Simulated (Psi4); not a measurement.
# revPBE/cc-pVDZ run of AlNH3OF (SMILES [NH2][Al]([OH])[F])

What is the vertical ionisation energy of AlNH3OF at revPBE/cc-pVDZ? 

The calculation is run with Psi4 1.11.

## 1. The system as given

The species is AlNH3OF (7 atoms), meant as a singlet with charge 0. As SMILES, `[NH2][Al]([OH])[F]`. The coordinates come from a PBE0-D4/def2-TZVP relaxation. This is one conformer, not always the lowest.

Bond lengths: N1–Al2 1.755 Å, Al2–O3 1.685 Å, Al2–F4 1.644 Å, N1–H5 1.006 Å, N1–H6 1.006 Å, O3–H7 0.954 Å. Angles: N1–Al2–O3 124.9°, N1–Al2–F4 118.1°, O3–Al2–F4 117.0°, Al2–N1–H5 123.7°, Al2–N1–H6 125.7°, Al2–O3–H7 124.9°, H5–N1–H6 110.6°.

## 2. Energy and gradient at revPBE/cc-pVDZ

File run.py:

```python
import psi4

psi4.set_memory('2200 MB')
psi4.set_num_threads(1)
psi4.core.set_output_file('run.log', False)

m = psi4.geometry("""
0 1
N     -0.569800     0.926800    -0.530800
Al    -0.133300    -0.630000     0.151800
O      1.368400    -1.004200     0.819000
F     -1.265600    -1.822100     0.146500
H     -1.473200     1.130200    -0.925100
H      0.029600     1.732300    -0.586700
H      2.105200    -0.401000     0.879500
symmetry c1
""")

psi4.set_options({
    'basis': 'cc-pVDZ',
    'puream': True,
    'e_convergence': 1e-09,
    'd_convergence': 1e-08,
    'scf_type': 'pk',
    'dft_radial_points': 99,
    'dft_spherical_points': 590,
})

E, wfn = psi4.gradient('REVPBE', return_wfn=True)
psi4.oeprop(wfn, 'LOWDIN_CHARGES', 'WIBERG_LOWDIN_INDICES', 'MULLIKEN_CHARGES')
print('gradient / Eh bohr^-1')
print(E.np.round(6))
print(f'energy = {wfn.energy():.10f} Eh')
```

Command:

```sh
$ python run.py
```

run.log (excerpt; [...] marks lines left out):

```text
[...]
  Running in c1 symmetry.
[...]
  Nuclear repulsion =  160.681135521526329
[...]
  Multiplicity = 1
[...]
  Nalpha       = 20
  Nbeta        = 20
[...]
    Number of basis functions: 75
[...]
   @RKS iter   1:  -473.47262256662793   -1.44748e-01   1.64046e-02 DIIS/ADIIS
[...]
   @RKS iter  12:  -474.07495749150030   -1.13687e-13   2.28743e-09 DIIS
[...]
    Orbital Energies [Eh]
    ---------------------
    Doubly Occupied:
       1A    -55.422952     2A    -24.234167     3A    -18.760294
       4A    -13.985258     5A     -3.954762     6A     -2.555108
       7A     -2.551789     8A     -2.550172     9A     -1.029761
      10A     -0.888163    11A     -0.755288    12A     -0.452578
      13A     -0.431759    14A     -0.386413    15A     -0.351101
      16A     -0.326414    17A     -0.315489    18A     -0.279410
      19A     -0.267847    20A     -0.216328
[...]
  @RKS Final Energy:  -474.07495749150030
   => Energetics <=
    Nuclear Repulsion Energy =            160.6811355215263291
    One-Electron Energy =                -977.2405597307320022
    Two-Electron Energy =                 388.2718639383812160
    DFT Exchange-Correlation Energy =     -45.7873972206758921
    Empirical Dispersion Energy =           0.0000000000000000
    VV10 Nonlocal Energy =                  0.0000000000000000
    Total Energy =                       -474.0749574915002995
[...]
 Multipole Moments:
 ------------------------------------------------------------------------------------
     Multipole            Electronic (a.u.)      Nuclear  (a.u.)        Total (a.u.)
 ------------------------------------------------------------------------------------
 L = 1.  Multiply by 2.5417464519 to convert [e a0] to [Debye]
 Dipole X            :         -1.6448328            2.1020419            0.4572092
 Dipole Y            :         -3.9790145            5.2268855            1.2478711
 Dipole Z            :          0.7510441           -1.0084989           -0.2574548
 Magnitude           :                                                    1.3537006
[...]
  -Total Gradient:
     Atom            X                  Y                   Z
    ------   -----------------  -----------------  -----------------
       1        0.000887328396    -0.002103434578     0.001030105903
       2       -0.004772301922    -0.018507944045     0.004529737053
       3       -0.014767646620     0.017783299571    -0.011335575798
       4        0.026340241323     0.027897467024     0.000066229922
       5        0.012428032573    -0.003326308060     0.005601447593
       6       -0.008046629546    -0.011470158306     0.000971844206
       7       -0.012111915013    -0.010311126261    -0.000866262813
[...]
  Mulliken Charges: (a.u.)
   Center  Symbol    Alpha    Beta     Spin     Total
       1     N     3.61812  3.61812  0.00000 -0.23624
       2    AL     6.17665  6.17665  0.00000  0.64670
       3     O     4.18129  4.18129  0.00000 -0.36258
       4     F     4.67791  4.67791  0.00000 -0.35583
       5     H     0.45613  0.45613  0.00000  0.08773
       6     H     0.46190  0.46190  0.00000  0.07620
       7     H     0.42799  0.42799  0.00000  0.14402
   Total alpha = 20.00000, Total beta = 20.00000, Total charge =  0.00000
  Lowdin Charges: (a.u.)
[...]
```

Standard output:

```text
gradient / Eh bohr^-1
[[ 8.8700e-04 -2.1030e-03  1.0300e-03]
 [-4.7720e-03 -1.8508e-02  4.5300e-03]
 [-1.4768e-02  1.7783e-02 -1.1336e-02]
 [ 2.6340e-02  2.7897e-02  6.6000e-05]
 [ 1.2428e-02 -3.3260e-03  5.6010e-03]
 [-8.0470e-03 -1.1470e-02  9.7200e-04]
 [-1.2112e-02 -1.0311e-02 -8.6600e-04]]
energy = -474.0749574915 Eh
```

It took 44 s on 1 thread of AMD EPYC 7R43 (Zen 3), shared host; peak memory 1 GiB.

## 3. The doublet cation: a single-point energy at U-revPBE/cc-pVDZ

File job.inp:

```
memory 2.2 GB

molecule system {
  1 2
  N
  Al 1 R2
  O 2 R3 1 A3
  F 2 R4 3 A4 1 D4
  H 1 R5 2 A5 4 D5
  H 1 R6 5 A6 2 D6
  H 3 R7 2 A7 4 D7

  R2 = 1.755022
  R3 = 1.685314
  A3 = 124.92847
  R4 = 1.644151
  A4 = 116.99674
  D4 = -179.99075
  R5 = 1.006467
  A5 = 123.70293
  D5 = -0.02469
  R6 = 1.005602
  A6 = 110.5708
  D6 = 179.98801
  R7 = 0.954141
  A7 = 124.9467
  D7 = 179.92136
  symmetry c1
}

set {
  reference uks
  puream true
  e_convergence 1e-09
  d_convergence 1e-08
  scf_type pk
  dft_radial_points 99
  dft_spherical_points 590
  maxiter 100
}

E, wfn = energy("revpbe/cc-pVDZ", return_wfn=True)
```

Command:

```sh
$ psi4 job.inp job.out -n 1
```

job.out (excerpt; [...] marks lines left out):

```text
[...]
  Running in c1 symmetry.
[...]
  Nuclear repulsion =  160.681148246364216
[...]
  Multiplicity = 2
[...]
  Nalpha       = 20
  Nbeta        = 19
[...]
    Number of basis functions: 75
[...]
   @UKS iter   1:  -473.34697034593870   -1.90953e-02   1.27906e-02 ADIIS/DIIS
[...]
   @UKS iter  17:  -473.71670951634940   -1.25056e-12   4.24104e-09 DIIS
[...]
   @S^2 Observed:                7.551020977E-01
[...]
    Orbital Energies [Eh]
    ---------------------
    Alpha Occupied:
       1A    -55.690369     2A    -24.445579     3A    -19.031409
       4A    -14.336892     5A     -4.221365     6A     -2.821593
       7A     -2.818052     8A     -2.817263     9A     -1.238647
      10A     -1.152349    11A     -1.092070    12A     -0.742024
      13A     -0.709354    14A     -0.681788    15A     -0.581230
      16A     -0.569159    17A     -0.539845    18A     -0.536104
      19A     -0.524384    20A     -0.522952
    Alpha Virtual:
      21A     -0.261419    22A     -0.215967    23A     -0.169267
      24A     -0.163655    25A     -0.137311    26A     -0.102115
[...]
  @UKS Final Energy:  -473.71670951634940
   => Energetics <=
    Nuclear Repulsion Energy =            160.6811482463642164
    One-Electron Energy =                -966.7443417321061361
    Two-Electron Energy =                 377.7905231180127430
    DFT Exchange-Correlation Energy =     -45.4440391486201918
    Empirical Dispersion Energy =           0.0000000000000000
    VV10 Nonlocal Energy =                  0.0000000000000000
    Total Energy =                       -473.7167095163493968
[...]
 Multipole Moments:
 ------------------------------------------------------------------------------------
     Multipole            Electronic (a.u.)      Nuclear  (a.u.)        Total (a.u.)
 ------------------------------------------------------------------------------------
 L = 1.  Multiply by 2.5417464519 to convert [e a0] to [Debye]
 Dipole X            :          0.0004412           -0.0015746           -0.0011333
 Dipole Y            :          2.1032914           -3.5287688           -1.4254774
 Dipole Z            :          1.8835046           -4.5059708           -2.6224662
 Magnitude           :                                                    2.9848478
[...]
```

Run time: 54 s. Hardware: 1 thread of AMD EPYC 7R43 (Zen 3), shared host; peak memory 1.1 GiB.

## 4. What came out

At revPBE/cc-pVDZ:

| quantity | value |
| --- | --- |
| singlet AlNH3OF: total energy | -474.07496 Eh |
| singlet AlNH3OF: dipole moment | 3.44 D |
| singlet AlNH3OF: HOMO energy | -5.89 eV |
| singlet AlNH3OF: LUMO energy | -0.88 eV |
| singlet AlNH3OF: HOMO–LUMO gap | 5.01 eV |
| singlet AlNH3OF: largest force on an atom | 1.973 eV/Å |
| doublet cation: total energy | -473.71671 Eh |
| doublet cation: HOMO energy (highest over α and β) | -13.83 eV |
| doublet cation: LUMO energy (lowest over α and β) | -13.44 eV |
| doublet cation: ⟨S²⟩ | 0.755 |
| vertical ionisation energy (to the doublet cation) | 9.748 eV |

In words: Removing an electron at fixed nuclei costs 9.75 eV (941 kJ/mol). The largest force (singlet AlNH3OF) is 1.97 eV/Å: the shape isn't a stationary point for this species at this level. −ε(HOMO) before ionisation, 5.89 eV, is 3.86 eV below this ionisation energy.
